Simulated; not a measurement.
**Hf4Cl: what a guessed cell relaxes into**

Where does this trial cell of Hf4Cl go when cell and atoms are let free?

Program: an electronic-structure code. Level of theory: DFT PBE, scalar-relativistic, plane waves, PAW. These are calculated values, not measurements.

## (1) Starting point

The structure is cubic, space group Pm-3m (No. 221). Conventional cell: a = 4.761 Å, b = 4.761 Å, c = 4.761 Å, α = 90.00°, β = 90.00°, γ = 90.00°. Hf (site symmetry 4/mmm) has 10 Hf at 2.38 to 3.37 Å and 4 Cl at 3.37 Å as nearest neighbours. Hf (site symmetry m-3m) has 6 Hf at 2.38 Å as nearest neighbours. Around Cl (site symmetry m-3m) lie 12 Hf at 3.37 Å.

As a file:

```
Hf Cl
1.0
     4.76112    0.00000    0.00000
     0.00000    4.76112    0.00000
     0.00000    0.00000    4.76112
Hf Cl
4 1
Cartesian
  0.0000 2.3806 2.3806
  2.3806 0.0000 2.3806
  2.3806 2.3806 0.0000
  2.3806 2.3806 2.3806
  0.0000 0.0000 0.0000
```

A structure generator made this guess: random cell by space group and Wyckoff sites (Pm-3m, No. 221). Lengths come from tabulated atomic sizes and are only a guess.

## (2) A first look at the guess

File input.yaml:

```yaml
crystal:
  lattice:
    - [4.76112207, 0.0, 0.0]
    - [0.0, 4.76112207, 0.0]
    - [0.0, 0.0, 4.76112207]
  atoms:
    - { symbol: Hf, position: [0.0, 0.5, 0.5] }
    - { symbol: Hf, position: [0.5, 0.0, 0.5] }
    - { symbol: Hf, position: [0.5, 0.5, 0.0] }
    - { symbol: Hf, position: [0.5, 0.5, 0.5] }
    - { symbol: Cl, position: [0.0, 0.0, 0.0] }
basis:
  ecutwfc: 420
kpoints:
  mp_grid: { grid: [4, 4, 4] }
hamiltonian:
  xc: pbe
scf:
  occupations: { method: gaussian, width: 0.1 }
  lower_state_search: "off"
output:
  forces: true
  stress: true
  eigenvalues: true
```

On the command line:

```sh
$ dft run input.yaml --threads 1 --pin off --max-ram 2560MiB --backend cpu --events-out ev --progress --plain --runs-dir out
```

The program printed, cut to the lines that bear on the results:

```text
[...]
SCF converged after 9 iterations
Free energy (F): -63956.055478 eV
[...]
E sigma→0 (E₀):  -63956.042837 eV
Entropy (-TS):   -0.025282 eV (-5.056 meV/atom)
Fermi energy:    17.623805 eV
[...]
--- Forces (eV/Å), atoms counted from 1 ---
  atom   1  Hf     0.00000000     0.00000000     0.00000000
  atom   2  Hf     0.00000000    -0.00000000     0.00000000
  atom   3  Hf     0.00000000     0.00000000     0.00000000
  atom   4  Hf     0.00000000     0.00000000     0.00000000
  atom   5  Cl    -0.00000000    -0.00000000     0.00000000
[...]
--- Stress (GPa, compression-positive) ---
       27.955284      -0.000000       0.000000
       -0.000000      27.955284      -0.000000
        0.000000      -0.000000      27.955284
  P = ⅓ Tr σ = 27.9553 GPa (279.553 kbar)
--- Band table (eV; the first three rows and the last of 10) ---
[...]
```

Run time: 11 s. Hardware: 1 thread of AMD EPYC, shared host; peak memory 0.42 GiB.

The probe gives pressure 28.0 GPa, largest force 0.00 eV/Å, gap on this mesh none (metal). A cheap, loose relaxation comes first.

(Part 1 of 4 ends here.)
